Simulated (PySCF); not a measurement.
# CH₃Cl₃SZr: NMR shieldings

Wanted: NMR shieldings for CH₃Cl₃SZr (`C[S][Zr]([Cl])([Cl])[Cl]`).

Computed with PySCF 2.14.0 and routines of our own; the level stands in each step. Atoms count from 0.

## (1) The system as given

9 atoms, charge 0, multiplicity 1; geometry from: GFN2-xTB.

## (2) Relaxing the molecule at PBE0-D3(BJ)/def2-SVP

Job settings and geometry (Å):

```
{"job": {"xc": "PBE0", "basis": "def2-SVP", "d3": "d3bj", "grid": 1, "maxiter": 30, "shake": 0.03, "kind": "geom"}, "charge": 0, "multiplicity": 1}
Zr    -0.308970     0.734380    -1.105180
S     -0.553010     0.897000     1.288940
C      0.255090    -0.739120     1.314460
H     -0.232740    -1.480720     0.871550
H      0.473330    -1.000120     2.356210
H      1.268190    -0.645110     0.814990
Cl     1.854870     0.689210    -1.656820
Cl    -1.297980     2.585680    -2.164330
Cl    -1.326030    -1.110650    -1.745470
```

Launch:

```console
$ OMP_NUM_THREADS=1 python heavy_run.py task.json out
```

This one command runs all jobs of the session in turn.

What it wrote:

```text
step   0  E = -1864.79684582  max force = 0.078908
step   1  E = -1864.81809180  max force = 0.010609
step   2  E = -1864.81888511  max force = 0.004896
step   3  E = -1864.81957933  max force = 0.003634
step   4  E = -1864.81998561  max force = 0.007768
step   5  E = -1864.82035859  max force = 0.007518
step   6  E = -1864.82057585  max force = 0.003337
step   7  E = -1864.82066396  max force = 0.001523
step   8  E = -1864.82068409  max force = 0.003289
step   9  E = -1864.82071187  max force = 0.002375
step  10  E = -1864.82073415  max force = 0.001127
step  11  E = -1864.82073962  max force = 0.000751
step  12  E = -1864.82074068  max force = 0.000698
step  13  E = -1864.82074113  max force = 0.000659
step  14  E = -1864.82074127  max force = 0.000635
step  15  E = -1864.82074130  max force = 0.000624
step  16  E = -1864.82074129  max force = 0.000617
step  17  E = -1864.82074127  max force = 0.000616
step  18  E = -1864.82074126  max force = 0.000613
step  19  E = -1864.82074125  max force = 0.000611
step  20  E = -1864.82074123  max force = 0.000610
step  21  E = -1864.82074121  max force = 0.000607
step  22  E = -1864.82074119  max force = 0.000605
step  23  E = -1864.82074117  max force = 0.000603
step  24  E = -1864.82074114  max force = 0.000600
step  25  E = -1864.82074112  max force = 0.000599
step  26  E = -1864.82074109  max force = 0.000597
step  27  E = -1864.82074106  max force = 0.000594
step  28  E = -1864.82074102  max force = 0.000592
step  29  E = -1864.82074098  max force = 0.000590
step  30  E = -1864.82074095  max force = 0.000587
optimisation not converged
```

Wall time 5.5 min (1 thread of Arm Neoverse V1, shared host); peak memory 0.51 GiB.

Relaxation path:

| step | energy from step 0 (eV) | largest force component (eV/Å) |
| --- | --- | --- |
| 0 | 0.0000 | 4.0576 |
| 1 | -0.5781 | 0.5455 |
| 2 | -0.5997 | 0.2518 |
| 3 | -0.6186 | 0.1869 |
| 4 | -0.6297 | 0.3994 |
| 5 | -0.6398 | 0.3866 |
| 6 | -0.6457 | 0.1716 |
| 7 | -0.6481 | 0.0783 |
| 8 | -0.6487 | 0.1691 |
| 9 | -0.6494 | 0.1221 |
| 10 | -0.6500 | 0.0580 |
| 11 | -0.6502 | 0.0386 |
| 12 | -0.6502 | 0.0359 |
| 13 | -0.6502 | 0.0339 |
| 14 | -0.6502 | 0.0327 |
| 15 | -0.6502 | 0.0321 |
| 16 | -0.6502 | 0.0317 |
| 17 | -0.6502 | 0.0317 |
| 18 | -0.6502 | 0.0315 |
| 19 | -0.6502 | 0.0314 |
| 20 | -0.6502 | 0.0314 |
| 21 | -0.6502 | 0.0312 |
| 22 | -0.6502 | 0.0311 |
| 23 | -0.6502 | 0.0310 |
| 24 | -0.6502 | 0.0309 |
| 25 | -0.6502 | 0.0308 |
| 26 | -0.6502 | 0.0307 |
| 27 | -0.6502 | 0.0305 |
| 28 | -0.6502 | 0.0304 |
| 29 | -0.6502 | 0.0303 |
| 30 | -0.6502 | 0.0302 |

Close pairs (by a distance rule), those that changed most:

| bond | before (Å) | after (Å) | change (Å) |
| --- | --- | --- | --- |
| Zr0–C2 | 2.889 | 3.217 | +0.328 |
| Zr0–Cl8 | 2.202 | 2.333 | +0.131 |
| C2–H3 | 0.992 | 1.098 | +0.106 |
| Zr0–Cl6 | 2.234 | 2.340 | +0.106 |
| C2–H5 | 1.133 | 1.099 | -0.034 |
| Zr0–Cl7 | 2.351 | 2.322 | -0.029 |
| Zr0–S1 | 2.412 | 2.388 | -0.024 |
| S1–C2 | 1.825 | 1.836 | +0.011 |

The final coordinates are the input of the step that follows.

The optimisation stopped before it met its thresholds, so this geometry is not quite a stationary point, and what follows inherits that.

| at the end point | value |
| --- | --- |
| point group (found at 0.08 Å tolerance) | C1 |
| rotational constants (GHz, main isotopes) | 0.983, 0.785, 0.780 |
| dipole moment (D) | 1.82 |

## (3) NMR shieldings: PBE0/pcSseg-1 Zr:us-x2c-TZVPall-2c S:us-pcSseg-1, spin–orbit

Job settings and geometry (Å):

```
{"job": {"kind": "hnmr", "xc": "PBE0", "basis": {"default": "pcSseg-1", "Zr": "us-x2c-TZVPall-2c", "S": "us-pcSseg-1", "Cl": "us-pcSseg-1"}, "rel": "so"}, "charge": 0, "multiplicity": 1}
Zr    -0.349598     0.581743    -1.408226
S     -0.518986     0.990925     0.938765
C      0.345392    -0.514540     1.535314
H     -0.262945    -1.410407     1.351638
H      0.485115    -0.387558     2.616719
H      1.332592    -0.622048     1.063915
Cl     1.930626     0.321728    -1.863645
Cl    -1.354286     2.393892    -2.456028
Cl    -1.475159    -1.423185    -1.804102
```

With the program's defaults for keys left out, this is: PBE0/pcSseg-1 Zr:us-x2c-TZVPall-2c S:us-pcSseg-1 Cl:us-pcSseg-1 GIAO NMR shielding, X2C with spin-orbit coupling, screened-nuclear two-electron part, Gaussian nuclei, gas phase.

What it wrote:

```text
spin-free SCF
coarse grid: 46072 points
cycle   1  E = -5421.7111378852  dE =  2.187e-01  |g| = 6.134e-01  |ddm| = 2.695e+01
cycle   2  E = -5420.9823578489  dE =  7.288e-01  |g| = 1.966e+00  |ddm| = 1.856e+00
cycle   3  E = -5421.8034501160  dE = -8.211e-01  |g| = 1.543e-01  |ddm| = 1.395e+00
cycle   4  E = -5421.8072477662  dE = -3.798e-03  |g| = 7.770e-02  |ddm| = 2.360e-01
cycle   5  E = -5421.8087291573  dE = -1.481e-03  |g| = 1.851e-02  |ddm| = 9.191e-02
cycle   6  E = -5421.8088214364  dE = -9.228e-05  |g| = 4.196e-03  |ddm| = 2.340e-02
cycle   7  E = -5421.8088257142  dE = -4.278e-06  |g| = 9.537e-04  |ddm| = 4.507e-03
final grid: 88712 points
cycle   8  E = -5421.8079814095  dE = -4.913e-07  |g| = 1.398e-03  |ddm| = 2.222e-03
cycle   9  E = -5421.8079808972  dE =  5.123e-07  |g| = 1.885e-03  |ddm| = 2.523e-03
cycle  10  E = -5421.8079816244  dE = -7.272e-07  |g| = 5.543e-04  |ddm| = 2.021e-03
cycle  11  E = -5421.8079816912  dE = -6.677e-08  |g| = 2.589e-04  |ddm| = 7.937e-04
cycle  12  E = -5421.8079817085  dE = -1.729e-08  |g| = 4.628e-05  |ddm| = 2.567e-04
cycle  13  E = -5421.8079817090  dE = -5.020e-10  |g| = 4.448e-06  |ddm| = 5.171e-05
converged SCF energy = -5421.8079817090
two-component SCF
cycle   1  E = -5421.6465938652  dE = -5.422e+03  |FDS-SDF| = 1.742e+01
cycle   2  E = -5421.9988208955  dE = -3.522e-01  |FDS-SDF| = 1.503e-01
cycle   3  E = -5421.9989901476  dE = -1.693e-04  |FDS-SDF| = 4.310e-03
cycle   4  E = -5421.9989951882  dE = -5.041e-06  |FDS-SDF| = 2.370e-03
cycle   5  E = -5421.9989959519  dE = -7.636e-07  |FDS-SDF| = 1.166e-03
cycle   6  E = -5421.9989963884  dE = -4.366e-07  |FDS-SDF| = 6.432e-04
cycle   7  E = -5421.9989965803  dE = -1.919e-07  |FDS-SDF| = 1.054e-04
cycle   8  E = -5421.9989965937  dE = -1.343e-08  |FDS-SDF| = 2.266e-05
converged, E = -5421.9989965937

Field gradients (au) and densities at the nuclei (bohr^-3)
atom        Vxx        Vyy        Vzz        centre      nuclear mean
  0 Zr     0.0756     0.1917    -0.2673      67655.964      67511.993
  1 S     -0.8179    -1.1553     1.9732       2690.676       2690.606
  2 C     -0.1644    -0.1774     0.3418        114.468        114.468
  3 H     -0.1388    -0.1501     0.2888          0.375          0.375
  4 H     -0.1389    -0.1536     0.2926          0.374          0.374
  5 H     -0.1360    -0.1499     0.2859          0.375          0.375
  6 Cl    -0.2569    -0.2895     0.5464       3266.618       3266.517
  7 Cl    -0.1333    -0.3269     0.4602       3266.649       3266.548
  8 Cl    -0.2523    -0.2918     0.5440       3266.623       3266.522
without picture change
  0 Zr                          -0.2889                    117509.119

Core orbital energies (eV)
atom   shell        mean    spread
  0 Zr 1s       -17875.425   0.000
  0 Zr 2s        -2496.641   0.000
  0 Zr 3s         -418.499   0.000
  0 Zr 4s          -59.634   0.000
  0 Zr 2p1/2     -2283.387   0.000
  0 Zr 2p3/2     -2197.691   0.007
  0 Zr 3p1/2      -338.775   0.000
  0 Zr 3p3/2      -324.926   0.019
  0 Zr 4p1/2       -37.602   0.000
  0 Zr 4p3/2       -35.809   0.095
  0 Zr 3d3/2      -184.459   0.016
  0 Zr 3d5/2      -181.992   0.021
  1 S  1s        -2430.343   0.000
  1 S  2s         -219.542   0.000
  1 S  3s          -21.036   0.000
  1 S  2p1/2      -162.877   0.000
  1 S  2p3/2      -161.624   0.101
  6 Cl 1s        -2777.506   0.000
  6 Cl 2s         -261.352   0.000
  6 Cl 3s          -23.392   0.000
  6 Cl 2p1/2      -199.012   0.000
  6 Cl 2p3/2      -197.338   0.038
  7 Cl 1s        -2777.650   0.000
  7 Cl 2s         -261.498   0.000
  7 Cl 3s          -23.549   0.000
  7 Cl 2p1/2      -199.157   0.000
  7 Cl 2p3/2      -197.484   0.036
  8 Cl 1s        -2777.506   0.000
  8 Cl 2s         -261.353   0.000
  8 Cl 3s          -23.399   0.000
  8 Cl 2p1/2      -199.012   0.000
  8 Cl 2p3/2      -197.339   0.039

vertical triplet (scalar unrestricted SCF): 3.442 eV

Shielding tensors (ppm)
atom      isotropic    diamagn.    paramagn.     s11        s22        s33       span
  0 Zr      756.16     3545.88    -2789.72     598.90     700.87     968.70     369.80
  1 S       144.25     1043.80     -899.55    -634.44     361.52     705.66    1340.10
  2 C       166.13      252.08      -85.95     153.77     165.70     178.92      25.14
  3 H        28.00       30.40       -2.39      23.62      26.89      33.50       9.88
  4 H        28.46       28.33        0.12      23.70      25.83      35.85      12.15
  5 H        27.96       30.89       -2.93      23.41      27.09      33.38       9.97
  6 Cl      418.89     1132.13     -713.24     120.04     146.64     989.99     869.95
  7 Cl      347.16     1131.50     -784.34     -81.31     111.93    1010.87    1092.19
  8 Cl      415.98     1132.13     -716.15     113.98     144.22     989.74     875.76
```

Run time: 6.9 min. Hardware: 1 thread of Arm Neoverse V1, shared host; peak memory 1.7 GiB.

Key values:

| quantity | value |
| --- | --- |
| energy from spin-orbit coupling | -0.1910 Eh |

The fields below are evaluated on a grid from the run's orbitals.

Frontier orbitals at PBE0/us-x2c-TZVPall-2c+us-pcSseg-1+pcSseg-1, with the share of their density that lies nearest to each atom:

| orbital | energy (eV) | lies on |
| --- | --- | --- |
| HOMO | -7.88 | S1 74 %; Zr0 7 % |
| LUMO | -2.89 | Zr0 66 %; Cl7 10 %; S1 8 % |

ELF in a plane through or near 2 of the atoms.

Ten even steps from ' ' (0.00) to '@' (0.96):
```
                                                        
                                                        
                              ..::::..                  
                            ::==++++==::                
                          ..--**####**==..              
                            ==**%%%%##==..              
                ..**##::    ::++####**--                
                --%%@@%%..  ..........    ......        
            ::==++%%@@%%::    ..++##**..  --==--..      
          ..**%%##====##--....==++++==++..++++==::      
            ++####--::++--::..--++--==++..****==::      
            ..::++@@@@##::......++##**....==++==::      
              ..++@@@@++  ....    ....    ::--::..      
                --##++..      ..------..                
                  ..          ..--==--::                
                              ..::--::..                
                                ......                  
                                                        
                                                        
                                                        
```
The map spans 12.1 Å across and 9.3 Å up, centred on the molecule. Atoms in the plane (x, y in Å): Zr0 (1.6, 0.0), C2 (-1.6, 0.0).

On the surface of density 0.002 e/bohr³ the electrostatic potential runs from -0.39 V near S1 to 1.90 V near Zr0.

## (4) NMR shieldings: PBE0/pcSseg-1 Zr:us-x2c-TZVPall-2c S:us-pcSseg-1, spin-free

Settings changed since step 3:

```diff
@@ -1,2 +1,2 @@
-{"job": {"kind": "hnmr", "xc": "PBE0", "basis": {"default": "pcSseg-1", "Zr": "us-x2c-TZVPall-2c", "S": "us-pcSseg-1", "Cl": "us-pcSseg-1"}, "rel": "so"}, "charge": 0, "multiplicity": 1}
+{"job": {"kind": "hnmr", "xc": "PBE0", "basis": {"default": "pcSseg-1", "Zr": "us-x2c-TZVPall-2c", "S": "us-pcSseg-1", "Cl": "us-pcSseg-1"}, "rel": "sf"}, "charge": 0, "multiplicity": 1}
 Zr    -0.349598     0.581743    -1.408226
```

Level: PBE0/pcSseg-1 Zr:us-x2c-TZVPall-2c S:us-pcSseg-1 Cl:us-pcSseg-1 GIAO NMR shielding, spin-free X2C, Gaussian nuclei, gas phase.

What it wrote:

```text
spin-free SCF
coarse grid: 46072 points
cycle   1  E = -5421.7111378852  dE =  2.187e-01  |g| = 6.134e-01  |ddm| = 2.695e+01
cycle   2  E = -5420.9823578489  dE =  7.288e-01  |g| = 1.966e+00  |ddm| = 1.856e+00
cycle   3  E = -5421.8034501160  dE = -8.211e-01  |g| = 1.543e-01  |ddm| = 1.395e+00
cycle   4  E = -5421.8072477662  dE = -3.798e-03  |g| = 7.770e-02  |ddm| = 2.360e-01
cycle   5  E = -5421.8087291573  dE = -1.481e-03  |g| = 1.851e-02  |ddm| = 9.191e-02
cycle   6  E = -5421.8088214364  dE = -9.228e-05  |g| = 4.196e-03  |ddm| = 2.340e-02
cycle   7  E = -5421.8088257142  dE = -4.278e-06  |g| = 9.537e-04  |ddm| = 4.507e-03
final grid: 88712 points
cycle   8  E = -5421.8079814095  dE = -4.913e-07  |g| = 1.398e-03  |ddm| = 2.222e-03
cycle   9  E = -5421.8079808972  dE =  5.123e-07  |g| = 1.885e-03  |ddm| = 2.523e-03
cycle  10  E = -5421.8079816244  dE = -7.272e-07  |g| = 5.543e-04  |ddm| = 2.021e-03
cycle  11  E = -5421.8079816912  dE = -6.677e-08  |g| = 2.589e-04  |ddm| = 7.937e-04
cycle  12  E = -5421.8079817085  dE = -1.729e-08  |g| = 4.628e-05  |ddm| = 2.567e-04
cycle  13  E = -5421.8079817090  dE = -5.020e-10  |g| = 4.448e-06  |ddm| = 5.171e-05
converged SCF energy = -5421.8079817090
check of the scalar solution
cycle   1  E = -5421.8079817089  dE = -5.422e+03  |FDS-SDF| = 1.436e+00
cycle   2  E = -5421.8081505414  dE = -1.688e-04  |FDS-SDF| = 8.721e-04
cycle   3  E = -5421.8081505416  dE = -1.201e-10  |FDS-SDF| = 2.376e-05
converged, E = -5421.8081505416

Field gradients (au) and densities at the nuclei (bohr^-3)
atom        Vxx        Vyy        Vzz        centre      nuclear mean
  0 Zr     0.0754     0.1920    -0.2674      67640.153      67496.184
  1 S     -0.8186    -1.1550     1.9736       2690.686       2690.616
  2 C     -0.1644    -0.1774     0.3418        114.468        114.468
  3 H     -0.1388    -0.1501     0.2888          0.375          0.375
  4 H     -0.1389    -0.1536     0.2926          0.374          0.374
  5 H     -0.1360    -0.1499     0.2859          0.375          0.375
  6 Cl    -0.2565    -0.2891     0.5456       3266.634       3266.533
  7 Cl    -0.1329    -0.3265     0.4594       3266.664       3266.563
  8 Cl    -0.2519    -0.2914     0.5432       3266.638       3266.537
without picture change
  0 Zr                          -0.2890                    117510.951

Core orbital energies (eV)
atom   shell        mean    spread
  0 Zr 1s       -17875.872   0.000
  0 Zr 2s        -2496.728   0.000
  0 Zr 3s         -418.519   0.000
  0 Zr 4s          -59.639   0.000
  0 Zr 2p        -2225.631   0.010
  0 Zr 3p         -329.444   0.031
  0 Zr 4p          -36.395   0.161
  0 Zr 3d         -182.986   0.023
  1 S  1s        -2430.342   0.000
  1 S  2s         -219.542   0.000
  1 S  3s          -21.036   0.000
  1 S  2p         -162.040   0.171
  6 Cl 1s        -2777.505   0.000
  6 Cl 2s         -261.352   0.000
  6 Cl 3s          -23.392   0.000
  6 Cl 2p         -197.895   0.059
  7 Cl 1s        -2777.649   0.000
  7 Cl 2s         -261.498   0.000
  7 Cl 3s          -23.549   0.000
  7 Cl 2p         -198.041   0.059
  8 Cl 1s        -2777.505   0.000
  8 Cl 2s         -261.352   0.000
  8 Cl 3s          -23.399   0.000
  8 Cl 2p         -197.896   0.060

Shielding tensors (ppm)
atom      isotropic    diamagn.    paramagn.     s11        s22        s33       span
  0 Zr      395.13     3763.21    -3368.08     244.19     333.03     608.16     363.97
  1 S       118.66     1059.75     -941.10    -663.28     341.14     678.10    1341.38
  2 C       163.47      251.89      -88.42     152.07     160.81     177.53      25.46
  3 H        28.19       30.39       -2.20      23.85      27.11      33.63       9.78
  4 H        28.60       28.34        0.26      23.71      25.91      36.16      12.45
  5 H        28.14       30.88       -2.74      23.56      27.35      33.50       9.94
  6 Cl      386.98     1150.99     -764.01      87.03     113.63     960.28     873.24
  7 Cl      315.10     1150.38     -835.27    -116.21      80.60     980.92    1097.12
  8 Cl      384.08     1150.99     -766.91      80.62     111.59     960.02     879.40
```

It took 1.7 min on 1 thread of Arm Neoverse V1, shared host; peak memory 1.3 GiB.

## (5) Shieldings side by side

| run | Zr0 | Cl7 | Cl6 | Cl8 | S1 | C2 | H3 | time |
| --- | --- | --- | --- | --- | --- | --- | --- | --- |
| step 3, PBE0/pcSseg-1 Zr:us-x2c-TZVPall-2c S:us-pcSseg-1, spin–orbit | 756.2 | 347.2 | 418.9 | 416.0 | 144.2 | 166.1 | 28.0 | 6.9 min |
| step 4, PBE0/pcSseg-1 Zr:us-x2c-TZVPall-2c S:us-pcSseg-1, spin-free | 395.1 | 315.1 | 387.0 | 384.1 | 118.7 | 163.5 | 28.2 | 1.7 min |

## (6) Results

| quantity | value |
| --- | --- |
| point group | C1 |
| rotational constants (main isotopes) | 0.98, 0.78, 0.78 GHz |
| energy from spin-orbit coupling (step 3, PBE0/pcSseg-1 Zr:us-x2c-TZVPall-2c S:us-pcSseg-1, spin–orbit) | -0.1910 Eh |
| shieldings (step 3, PBE0/pcSseg-1 Zr:us-x2c-TZVPall-2c S:us-pcSseg-1, spin–orbit) | Zr0 756.2, S1 144.2, C2 166.1, Cl6 418.9, Cl7 347.2, Cl8 416.0 ppm |
| surface potential, least and greatest | -0.39 V and 1.90 V |
| shieldings (step 4, PBE0/pcSseg-1 Zr:us-x2c-TZVPall-2c S:us-pcSseg-1, spin-free) | Zr0 395.1, S1 118.7, C2 163.5, Cl6 387.0, Cl7 315.1, Cl8 384.1 ppm |

The start was shaken at random, so part of the energy gained undoes that. The optimisation took 30 steps and gained 0.650 eV; among the close pairs (by a distance rule), Zr0–C2 changed most, from 2.889 to 3.217 Å. No frequency check was run at this level, so the end point may be a saddle. A contracted two-component basis is stiff near heavy nuclei, so the absolute shieldings of the heavy atoms from it are rough. In step 3, S1 has the widest tensor, 1340 ppm. By nearest atom (PBE0/us-x2c-TZVPall-2c+us-pcSseg-1+pcSseg-1), the HOMO sits on S1 74 %; Zr0 7 % and the LUMO on Zr0 66 %; Cl7 10 %. Zr0 moves most between the runs, by 361 ppm; the labels say what changes from run to run.
